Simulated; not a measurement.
# Ta: a trial structure relaxed, part 3 of 3

Where does Ta go from the start given, samarium (9R) type (R-3m, No. 166)?

DFT PBEsol, scalar-relativistic, plane waves, PAW. Earlier steps stand in the parts before.

## (5) Full relaxation

Input file input.yaml:

```yaml
crystal:
  lattice:
    - [1.4320757316, 0.8268093091, 7.6616639262]
    - [-1.4320757316, 0.8268093091, 7.6616639262]
    - [0.0, -1.6536186183, 7.6616639262]
  atoms:
    - { symbol: Ta, position: [0.0, 0.0, 0.0] }
    - { symbol: Ta, position: [0.2222117389, 0.2222117389, 0.2222117389] }
    - { symbol: Ta, position: [0.7777882611, 0.7777882611, 0.7777882611] }
basis:
  ecutwfc: 420
kpoints:
  mp_grid: { grid: [18, 18, 18] }
hamiltonian:
  xc: pbesol
scf:
  occupations: { method: gaussian, width: 0.1 }
output:
  forces: true
  stress: true
  eigenvalues: true
relax:
  adjacent_minimum: "off"
  f_tol: 0.01
  max_steps: 80
  cell: { stress_tol: 0.05 }
```

What it wrote:

```text
Warning: RAYON_NUM_THREADS=1 ignored (pool sized by the plan → 1); use --threads N
basis.fft_grid_basis auto: the FFT boxes are laid along the combinations [[1, 0, -1], [0, 1, -1], [0, 0, 1]] of the cell's own vectors, 2.864, 2.864 and 7.838 Å long. The dense box has 20×20×54 points. Along the cell's own vectors, as sized, it would have 54×54×54, 7.29 times as many. Of the 12 symmetry operations that the crystal satisfies within crystal.symmetry.tolerance (time reversal apart; of a slab, those that keep its plane) the dense box along the cell's own vectors carries 12, and the one as laid loses 8 of those. basis.fft_grid_basis: typed keeps the cell's own vectors: state it where this run's energies or levels are differenced outside the engine with another run's, or held beside a run that keeps those vectors.
Engine: dft, x86_64-unknown-linux-gnu
Pseudopotentials: kind: paw
Pseudopotential: Ta, paw, valence charge 13, recommended cutoff 420 eV (normal), Ta.paw
Functional definition: PBEsol
  exchange = pbesol_x
  correlation = pbesol_c
Crystal: 3 atoms, lattice volume = 54.431 Å³
Basis set: ecut = 420 eV, 1063 PW (Γ), FFT grids on a1−a3, a2−a3, a3, exchange–correlation on 40×40×108 points (8 copies of the dense FFT grid, shifted against one another)
Bands: 24, of which v1, the nominal top of the filled ones, is band 20 counted from 1 (19 counted from 0)
Symmetry: 12 space group operations
Space group: R-3m (ITA 166), of the structure as read, at distance tolerance 3.8e-5 Å
k-points: 580 of 5832
Non-local potential: Ta, projectors of the file, l = 0: 3, l = 1: 2, l = 2: 2, l = 3: 1
PAW form: soft (Blöchl's): semilocal exchange-correlation on the pseudo side does not see the compensation charge
PAW frozen core: Ta, regenerated for the run's functional, and the local potential with it (the file was generated under x = pbe(κ = 0.804, μ = 0.2195149727645171), c = pbe(β = 0.06672455060314922))
PAW one-centre angular grid: Ta, 590 points (default); XC on 64 Gauss nodes
Initial density: superposition of atomic densities (neutral atoms: chi_scale 0, normalization atom), corrected by the library's trained network
Initial wavefunctions: pseudopotential atomic-orbital guess
Functional: x = pbesol(κ = 0.804, μ = 0.12345679012345678), c = pbesol(β = 0.046)
SCF iter   1: F=—  HF=-29418.644730 eV  |F-HF|=—  |Δ(HF+E_count)|=         —  Δρ=5.66e-3  dr2=1.30e-2  ethr=1.77e-3  ⟨swp⟩=4.9  Hψ=57377  notcnv=0
preconditioner: auto → Kerker (q_TF=auto, 2.581 Å⁻¹)  [metal: Δε(μ)=0.002 eV  Ē_g=4.052 eV  σ=0.100 eV  W_gap=0.01  n_scr=12 (ndim 8)  ℏωp=19.5 eV  f_vac=0.000  D(μ)=3.72/eV (n_scr^D=44)]
SCF iter   2: F=—  HF=-29418.641994 eV  |F-HF|=—  |Δ(HF+E_count)|=   2.74e-3  Δρ=3.35e-3  dr2=5.23e-3  ethr=3.34e-5  ⟨swp⟩=1.1  Hψ=18636  notcnv=0
SCF iter   3: F=—  HF=-29418.640608 eV  |F-HF|=—  |Δ(HF+E_count)|=   1.39e-3  Δρ=4.61e-4  dr2=1.88e-4  ethr=1.34e-5  ⟨swp⟩=2.0  Hψ=17258  notcnv=0
SCF iter   4: F=—  HF=-29418.640581 eV  |F-HF|=—  |Δ(HF+E_count)|=   2.74e-5  Δρ=1.83e-4  dr2=2.50e-5  ethr=4.83e-7  ⟨swp⟩=2.0  Hψ=16404  notcnv=0
SCF iter   5: F=—  HF=-29418.640597 eV  |F-HF|=—  |Δ(HF+E_count)|=   1.64e-5  Δρ=4.73e-5  dr2=8.05e-7  ethr=6.40e-8  ⟨swp⟩=1.1  Hψ=13905  notcnv=0
SCF iter   6: F=-29418.640597 eV  HF=-29418.640597 eV  |F-HF|=1.73e-8  |Δ(HF+E_count)|=   1.92e-7  Δρ=1.23e-5  dr2=4.48e-8  ethr=2.56e-10  ⟨swp⟩=6.3  Hψ=58631  notcnv=0
SCF 1 converged in 6 iterations: F = -29418.640597 eV  dr2 = 4.48e-8
relax step   1: F+E_penalty+E_count = -29418.64059696 eV  Δ(F+E_penalty+E_count) = +0.000e0 eV  max|allowed force component| = 1.783e-2 eV/Å  Δτ_max = 0.0000 Å  P = +0.062 GPa  Ω = 54.431 Å³  (6 SCF iters, dr2 threshold 1.00e-7 eV, accepted)
Crystal: 3 atoms, lattice volume = 54.202 Å³
Basis set: ecut = 420 eV, 1057 PW (Γ), FFT grids on a1−a3, a2−a3, a3, exchange–correlation on 40×40×108 points (8 copies of the dense FFT grid, shifted against one another)
Initial density: handed on by an earlier stage of this run
Initial wavefunctions: those handed on with the density
iter 1 solved again at ethr=2.44e-5 eV; its pass at ethr=3.10e-3 eV (dr2=9.50e-3 eV) is discarded
SCF iter   1: F=—  HF=-29418.641655 eV  |F-HF|=—  |Δ(HF+E_count)|=         —  Δρ=2.95e-3  dr2=9.69e-3  ethr=2.44e-5  ⟨swp⟩=1.3  Hψ=79229  notcnv=0
preconditioner: auto → Kerker (q_TF=auto, 2.583 Å⁻¹)  [metal: Δε(μ)=0.002 eV  Ē_g=4.053 eV  σ=0.100 eV  W_gap=0.01  n_scr=18 (ndim 8)  ℏωp=19.5 eV  f_vac=0.000  D(μ)=3.86/eV (n_scr^D=44)]
SCF iter   2: F=—  HF=-29418.640323 eV  |F-HF|=—  |Δ(HF+E_count)|=   1.33e-3  Δρ=1.65e-3  dr2=1.96e-3  ethr=2.44e-5  ⟨swp⟩=1.0  Hψ=13924  notcnv=0
SCF iter   3: F=—  HF=-29418.639742 eV  |F-HF|=—  |Δ(HF+E_count)|=   5.80e-4  Δρ=4.41e-4  dr2=5.10e-4  ethr=5.04e-6  ⟨swp⟩=2.2  Hψ=17131  notcnv=0
SCF iter   4: F=—  HF=-29418.639693 eV  |F-HF|=—  |Δ(HF+E_count)|=   4.96e-5  Δρ=1.01e-4  dr2=3.60e-6  ethr=1.31e-6  ⟨swp⟩=1.2  Hψ=14096  notcnv=0
SCF iter   5: F=—  HF=-29418.639702 eV  |F-HF|=—  |Δ(HF+E_count)|=   9.36e-6  Δρ=1.72e-5  dr2=4.78e-7  ethr=7.69e-10  ⟨swp⟩=7.3  Hψ=68089  notcnv=0
SCF iter   6: F=-29418.639702 eV  HF=-29418.639702 eV  |F-HF|=6.33e-9  |Δ(HF+E_count)|=   4.11e-8  Δρ=2.87e-6  dr2=8.90e-9  ethr=7.69e-10  ⟨swp⟩=4.0  Hψ=43090  notcnv=0
SCF 2 converged in 6 iterations: F = -29418.639702 eV  dr2 = 8.90e-9
relax step   2: F+E_penalty+E_count = -29418.63970193 eV  Δ(F+E_penalty+E_count) = +8.950e-4 eV  max|allowed force component| = 1.457e-1 eV/Å  Δτ_max = 0.0080 Å  P = +0.852 GPa  Ω = 54.202 Å³  energy of the carried Pulay correction = +7.768e-5 eV  (6 SCF iters, dr2 threshold 3.00e-7 eV, rejected (line search))
Crystal: 3 atoms, lattice volume = 54.439 Å³
Basis set: ecut = 420 eV, 1075 PW (Γ), FFT grids on a1−a3, a2−a3, a3, exchange–correlation on 40×40×108 points (8 copies of the dense FFT grid, shifted against one another)
iter 1 solved again at ethr=2.14e-5 eV; its pass at ethr=3.10e-3 eV (dr2=8.35e-3 eV) is discarded
SCF iter   1: F=—  HF=-29418.643598 eV  |F-HF|=—  |Δ(HF+E_count)|=         —  Δρ=1.78e-3  dr2=8.43e-3  ethr=2.14e-5  ⟨swp⟩=1.9  Hψ=79043  notcnv=0
preconditioner: auto → Kerker (q_TF=auto, 2.581 Å⁻¹)  [metal: Δε(μ)=0.000 eV  Ē_g=4.045 eV  σ=0.100 eV  W_gap=0.00  n_scr=12 (ndim 8)  ℏωp=19.5 eV  f_vac=0.000  D(μ)=3.81/eV (n_scr^D=44)]
SCF iter   2: F=—  HF=-29418.642952 eV  |F-HF|=—  |Δ(HF+E_count)|=   6.45e-4  Δρ=9.23e-4  dr2=9.89e-4  ethr=2.14e-5  ⟨swp⟩=1.0  Hψ=13920  notcnv=0
SCF iter   3: F=—  HF=-29418.642747 eV  |F-HF|=—  |Δ(HF+E_count)|=   2.06e-4  Δρ=3.34e-4  dr2=2.84e-4  ethr=2.53e-6  ⟨swp⟩=1.7  Hψ=16427  notcnv=0
SCF iter   4: F=—  HF=-29418.642711 eV  |F-HF|=—  |Δ(HF+E_count)|=   3.54e-5  Δρ=6.06e-5  dr2=1.41e-6  ethr=7.28e-7  ⟨swp⟩=1.7  Hψ=15118  notcnv=0
SCF iter   5: F=—  HF=-29418.642726 eV  |F-HF|=—  |Δ(HF+E_count)|=   1.42e-5  Δρ=1.27e-5  dr2=4.37e-7  ethr=3.62e-9  ⟨swp⟩=2.9  Hψ=25586  notcnv=0
SCF iter   6: F=—  HF=-29418.642726 eV  |F-HF|=—  |Δ(HF+E_count)|=   3.01e-8  Δρ=2.04e-6  dr2=2.74e-9  ethr=1.12e-9  ⟨swp⟩=1.2  Hψ=14199  notcnv=0
SCF iter   7: F=—  HF=-29418.642726 eV  |F-HF|=—  |Δ(HF+E_count)|=  7.57e-10  Δρ=3.92e-7  dr2=9.67e-11  ethr=7.03e-12  ⟨swp⟩=2.1  Hψ=18812  notcnv=0
SCF iter   8: F=-29418.642726 eV  HF=-29418.642726 eV  |F-HF|=3.64e-12  |Δ(HF+E_count)|=  1.82e-11  Δρ=5.82e-8  dr2=1.59e-12  ethr=1.00e-12  ⟨swp⟩=6.1  Hψ=60220  notcnv=0
SCF 3 converged in 8 iterations: F = -29418.642726 eV  dr2 = 1.59e-12
relax step   3: F+E_penalty+E_count = -29418.64272558 eV  Δ(F+E_penalty+E_count) = -2.129e-3 eV  max|allowed force component| = 2.877e-2 eV/Å  Δτ_max = 0.0009 Å  P = -0.013 GPa  Ω = 54.439 Å³  energy of the carried Pulay correction = -2.779e-6 eV  (8 SCF iters, accepted)
Crystal: 3 atoms, lattice volume = 54.452 Å³
iter 1 solved again at ethr=2.26e-6 eV; its pass at ethr=3.10e-3 eV (dr2=8.81e-4 eV) is discarded
SCF iter   1: F=—  HF=-29418.642775 eV  |F-HF|=—  |Δ(HF+E_count)|=         —  Δρ=4.31e-4  dr2=8.82e-4  ethr=2.26e-6  ⟨swp⟩=1.1  Hψ=65283  notcnv=0
preconditioner: auto → Kerker (q_TF=auto, 2.581 Å⁻¹)  [metal: Δε(μ)=0.002 eV  Ē_g=4.044 eV  σ=0.100 eV  W_gap=0.01  n_scr=12 (ndim 8)  ℏωp=19.5 eV  f_vac=0.000  D(μ)=3.80/eV (n_scr^D=44)]
SCF iter   2: F=—  HF=-29418.642722 eV  |F-HF|=—  |Δ(HF+E_count)|=   5.23e-5  Δρ=2.03e-4  dr2=9.06e-5  ethr=2.26e-6  ⟨swp⟩=1.0  Hψ=13920  notcnv=0
SCF iter   3: F=—  HF=-29418.642725 eV  |F-HF|=—  |Δ(HF+E_count)|=   2.44e-6  Δρ=8.27e-5  dr2=2.08e-5  ethr=2.32e-7  ⟨swp⟩=1.0  Hψ=13927  notcnv=0
SCF iter   4: F=—  HF=-29418.642722 eV  |F-HF|=—  |Δ(HF+E_count)|=   2.47e-6  Δρ=1.38e-5  dr2=8.82e-8  ethr=5.34e-8  ⟨swp⟩=2.0  Hψ=17534  notcnv=0
SCF iter   5: F=-29418.642722 eV  HF=-29418.642722 eV  |F-HF|=2.62e-8  |Δ(HF+E_count)|=   3.20e-9  Δρ=3.07e-6  dr2=2.79e-8  ethr=1.33e-10  ⟨swp⟩=5.8  Hψ=58901  notcnv=0
SCF 4 converged in 5 iterations: F = -29418.642722 eV  dr2 = 2.79e-8
relax step   4: F+E_penalty+E_count = -29418.64272219 eV  Δ(F+E_penalty+E_count) = +3.393e-6 eV  max|allowed force component| = 2.745e-2 eV/Å  Δτ_max = 0.0030 Å  P = -0.063 GPa  Ω = 54.452 Å³  energy of the carried Pulay correction = -7.169e-6 eV  (5 SCF iters, dr2 threshold 5.17e-8 eV, accepted)
Crystal: 3 atoms, lattice volume = 54.434 Å³
iter 1 solved again at ethr=5.30e-7 eV; its pass at ethr=3.10e-3 eV (dr2=2.07e-4 eV) is discarded
SCF iter   1: F=—  HF=-29418.642773 eV  |F-HF|=—  |Δ(HF+E_count)|=         —  Δρ=2.09e-4  dr2=2.07e-4  ethr=5.30e-7  ⟨swp⟩=1.1  Hψ=65305  notcnv=0
preconditioner: auto → Kerker (q_TF=auto, 2.581 Å⁻¹)  [metal: Δε(μ)=0.002 eV  Ē_g=4.045 eV  σ=0.100 eV  W_gap=0.01  n_scr=12 (ndim 8)  ℏωp=19.5 eV  f_vac=0.000  D(μ)=3.81/eV (n_scr^D=44)]
SCF iter   2: F=—  HF=-29418.642761 eV  |F-HF|=—  |Δ(HF+E_count)|=   1.17e-5  Δρ=9.87e-5  dr2=2.15e-5  ethr=5.30e-7  ⟨swp⟩=1.0  Hψ=13920  notcnv=0
SCF iter   3: F=—  HF=-29418.642773 eV  |F-HF|=—  |Δ(HF+E_count)|=   1.17e-5  Δρ=4.00e-5  dr2=4.91e-6  ethr=5.50e-8  ⟨swp⟩=1.0  Hψ=13927  notcnv=0
SCF iter   4: F=-29418.642772 eV  HF=-29418.642772 eV  |F-HF|=1.03e-8  |Δ(HF+E_count)|=   6.60e-7  Δρ=6.77e-6  dr2=2.08e-8  ethr=1.21e-10  ⟨swp⟩=4.4  Hψ=60209  notcnv=0
SCF 5 converged in 4 iterations: F = -29418.642772 eV  dr2 = 2.08e-8
relax step   5: F+E_penalty+E_count = -29418.64277249 eV  Δ(F+E_penalty+E_count) = -5.030e-5 eV  max|allowed force component| = 1.900e-4 eV/Å  Δτ_max = 0.0015 Å  P = +0.006 GPa  Ω = 54.434 Å³  energy of the carried Pulay correction = -9.405e-7 eV  (4 SCF iters, dr2 threshold 4.71e-8 eV, accepted)
Initial wavefunctions: pseudopotential atomic-orbital guess (no wavefunctions were taken with the density)
iter 1 solved again at ethr=5.89e-8 eV; its pass at ethr=3.10e-3 eV (dr2=2.30e-5 eV) is discarded
SCF iter   1: F=—  HF=-29418.642765 eV  |F-HF|=—  |Δ(HF+E_count)|=         —  Δρ=1.12e-4  dr2=1.69e-7  ethr=5.89e-8  ⟨swp⟩=4.0  Hψ=97226  notcnv=0
SCF iter   2: F=—  HF=-29418.642780 eV  |F-HF|=—  |Δ(HF+E_count)|=   1.54e-5  Δρ=5.67e-5  dr2=4.58e-8  ethr=4.33e-10  ⟨swp⟩=1.5  Hψ=16240  notcnv=0
SCF iter   3: F=—  HF=-29418.642780 eV  |F-HF|=—  |Δ(HF+E_count)|=   9.41e-8  Δρ=2.06e-6  dr2=2.26e-9  ethr=1.18e-10  ⟨swp⟩=1.0  Hψ=13920  notcnv=0
SCF iter   4: F=—  HF=-29418.642780 eV  |F-HF|=—  |Δ(HF+E_count)|=  2.84e-10  Δρ=7.16e-7  dr2=3.63e-10  ethr=5.79e-12  ⟨swp⟩=1.9  Hψ=15736  notcnv=0
SCF iter   5: F=-29418.642780 eV  HF=-29418.642780 eV  |F-HF|=7.28e-12  |Δ(HF+E_count)|=  7.64e-11  Δρ=1.40e-7  dr2=1.60e-11  ethr=1.00e-12  ⟨swp⟩=5.0  Hψ=63336  notcnv=0
SCF 6 converged in 5 iterations: F = -29418.642780 eV  dr2 = 1.60e-11
relax step   6: F+E_penalty+E_count = -29418.64277984 eV  Δ(F+E_penalty+E_count) = -7.353e-6 eV  max|allowed force component| = 2.089e-4 eV/Å  Δτ_max = 0.0000 Å  P = +0.006 GPa  Ω = 54.434 Å³  stress off target by 7.97e-3 GPa  SCF on the basis re-selected at this cell (its energy is not comparable with the rows above)  (5 SCF iters)
basis re-selected at this cell: Δ(F+E_penalty+E_count) = -7.353e-6 eV, ΔP = +0.000 GPa vs the last step (what re-selecting the basis moved, of the pressure what is left beyond the Pulay correction that the steps carried, after the strain that the cell walked since its last selection, with what the two solves' SCF thresholds leave and, on support functions, any second-order correction that the steps lacked; it is no measure of the basis error at this ecutwfc). This SCF's stress stands 7.97e-3 GPa from its target on what of the cell is left free (relax.cell.stress_tol is 5.00e-2 GPa) and its largest allowed force component is 2.09e-4 eV/Å (relax.f_tol is 1.00e-2 eV/Å): within both
SCF converged after 5 iterations
Free energy (F): -29418.642780 eV
Harris-Foulkes:  -29418.642780 eV  (|F-HF|=7.28e-12)
Internal energy: -29418.623747 eV  (E = F + TS)
E sigma→0 (E₀):  -29418.633264 eV
Entropy (-TS):   -0.019032 eV (-6.344 meV/atom)
Fermi energy:    18.696788 eV
--- Per-component energies (eV) ---
  E_band       = -320.706836
  E_kinetic    = 1098.515842
  E_local      = -1671.694040  (includes V_loc(G=0)·N_el)
  E_nonlocal   = 52.539650
  E_hartree    = 578.057816
  E_xc         = -650.636626
  E_vxc        = -611.015192  (∫ρ·V_xc dr)
  E_paw        = -24817.477806  (= ΣΔE_a)
  E_vpaw       = -345.169157  (= ΣTr[D̂ρ^β])
  E_aug_tail   = 0.000418  (compensation charges beyond the density's cutoff)
  E_ewald      = -4008.569940
  E_core_change = 0.640939  (= ΣΔE_core)
  E_smearing   = -0.019032  (= −TS)
  E_closure    = 0.000000  (closes the sum)
  Σ components = -29418.642780   (vs F -29418.642780, Δ=0.00e0)
--- Forces (eV/Å), atoms counted from 1 ---
  atom   1  Ta    -0.00000000    -0.00000000    -0.00000000
  atom   2  Ta     0.00000000     0.00000000    -0.00020891
  atom   3  Ta     0.00000000    -0.00000000     0.00020891
  max |Σ_I F_I| component: 2.96e-31 eV/Å
--- Stress (GPa, compression-positive) ---
        0.007975       0.000000       0.000000
        0.000000       0.007975       0.000000
        0.000000       0.000000       0.002411
  P = ⅓ Tr σ = 0.0061 GPa (0.061 kbar)
--- Band table (eV; the first three rows and the last of 580) ---
  k-point 0: bands = ["-48.7189", "-48.6670", "-48.6546", "-15.5208", "-15.5141", "-14.7926", "-14.6978", "-14.6978", "-14.6692", "-14.6692", "-14.6048", "-14.6048", "10.4374", "13.1800", "13.2018", "17.7674", "17.7749", "18.2359", "19.2288", "19.2288", "19.4092", "19.4092", "19.7962", "19.7962"]
  k-point 1: bands = ["-48.7155", "-48.6644", "-48.6518", "-15.5261", "-15.4953", "-14.7946", "-14.7323", "-14.7067", "-14.7017", "-14.6779", "-14.6413", "-14.6113", "10.5614", "13.2641", "13.3673", "17.6406", "17.7113", "18.2708", "19.0999", "19.3297", "19.3358", "19.5234", "19.7112", "19.9033"]
  k-point 2: bands = ["-48.7058", "-48.6571", "-48.6440", "-15.5198", "-15.4644", "-14.8325", "-14.8003", "-14.7929", "-14.7436", "-14.7322", "-14.7029", "-14.6301", "10.9217", "13.5591", "13.7778", "17.3582", "17.4881", "18.3035", "18.7647", "19.1862", "19.4992", "19.6489", "19.8603", "20.2118"]
  k-point 579: bands = ["-48.7075", "-48.6911", "-48.6418", "-15.7439", "-15.0463", "-15.0387", "-14.7108", "-14.7108", "-14.6405", "-14.6405", "-14.6204", "-14.6204", "11.3871", "11.3976", "13.7438", "17.7766", "17.8006", "18.8251", "19.2228", "19.2228", "19.4853", "19.4853", "19.6835", "19.6835"]
--- Relaxed structure (5 steps of the walk, 4 accepted, 1 SCFs on fresh bases) ---
  F+E_penalty+E_count = -29418.64277984 eV   max|allowed force component| = 2.089e-4 eV/Å   (the final SCF, on the basis selected at the relaxed cell)
  cell:  # Å, volume = 54.4337 Å³
    - [1.437267073768004, 0.8298065319207947, 7.606805686876957]
    - [-1.437267073768004, 0.8298065319207947, 7.606805686876957]
    - [1.7739005157149406e-35, -1.6596130638912328, 7.606805686871541]
  atoms:
    - { symbol: Ta, position: [-9.434000959755592e-21, -9.434000959755548e-21, -9.434000959470298e-21] }
    - { symbol: Ta, position: [0.2222382099541787, 0.2222382099541787, 0.22223820995417867] }
    - { symbol: Ta, position: [0.7777617900458212, 0.7777617900458212, 0.7777617900458214] }
```

It took 1.7 min on 1 thread of an x86-64 CPU, shared host; peak memory 0.86 GiB.

The steps of the relaxation:

```
step  energy from step 1 (eV/cell)  largest force component (eV/Å)  pressure (GPa)  volume (Å³)
   1                        0.0000                          0.0178            0.06        54.43
   2                        0.0009                          0.1457            0.85        54.20
   3                       -0.0021                          0.0288           -0.01        54.44
   4                       -0.0021                          0.0275           -0.06        54.45
   5                       -0.0022                          0.0002            0.01        54.43
   6                       -0.0022                          0.0002            0.01        54.43
```

Step 1 is the start. Step 6 repeats the geometry before it on a plane-wave basis chosen anew for that cell, so its energy need not be comparable with the rows above. The walk judges its steps with a correction for the finite basis (Pulay term) that this column leaves out, so accepted steps can climb here and lower ones be refused.

Lengths and angles in the start's conventional setting:

|  | before | after | change |
| --- | --- | --- | --- |
| a (Å) | 2.864 | 2.875 | +0.4 % |
| b (Å) | 2.864 | 2.875 | +0.4 % |
| c (Å) | 22.985 | 22.820 | -0.7 % |
| volume (Å³/atom) | 18.14 | 18.14 | 0.0 % |
| shortest distance (Å) | 2.864 | 2.875 | +0.4 % |
| space group (0.01 Å) | R-3m | R-3m | same |

The run keeps the 12 symmetry operations of the start, so it could not have lowered the symmetry.

## (6) Results

This closing draws on all 3 parts. Changes of volume or cell count from the first structure of part 1.

```
           quantity                                                                        value
cell (conventional)  a = 2.875 Å, b = 2.875 Å, c = 22.820 Å, α = 90.00°, β = 90.00°, γ = 120.00°
        space group                                                               R-3m (No. 166)
             volume                                                                18.14 Å³/atom
    gap on the mesh                                                                 none (metal)
```

In words: The space group stayed R-3m, and from the first guess the volume went from 21.48 to 18.14 Å³/atom. The runs treat Ta without spin-orbit coupling.
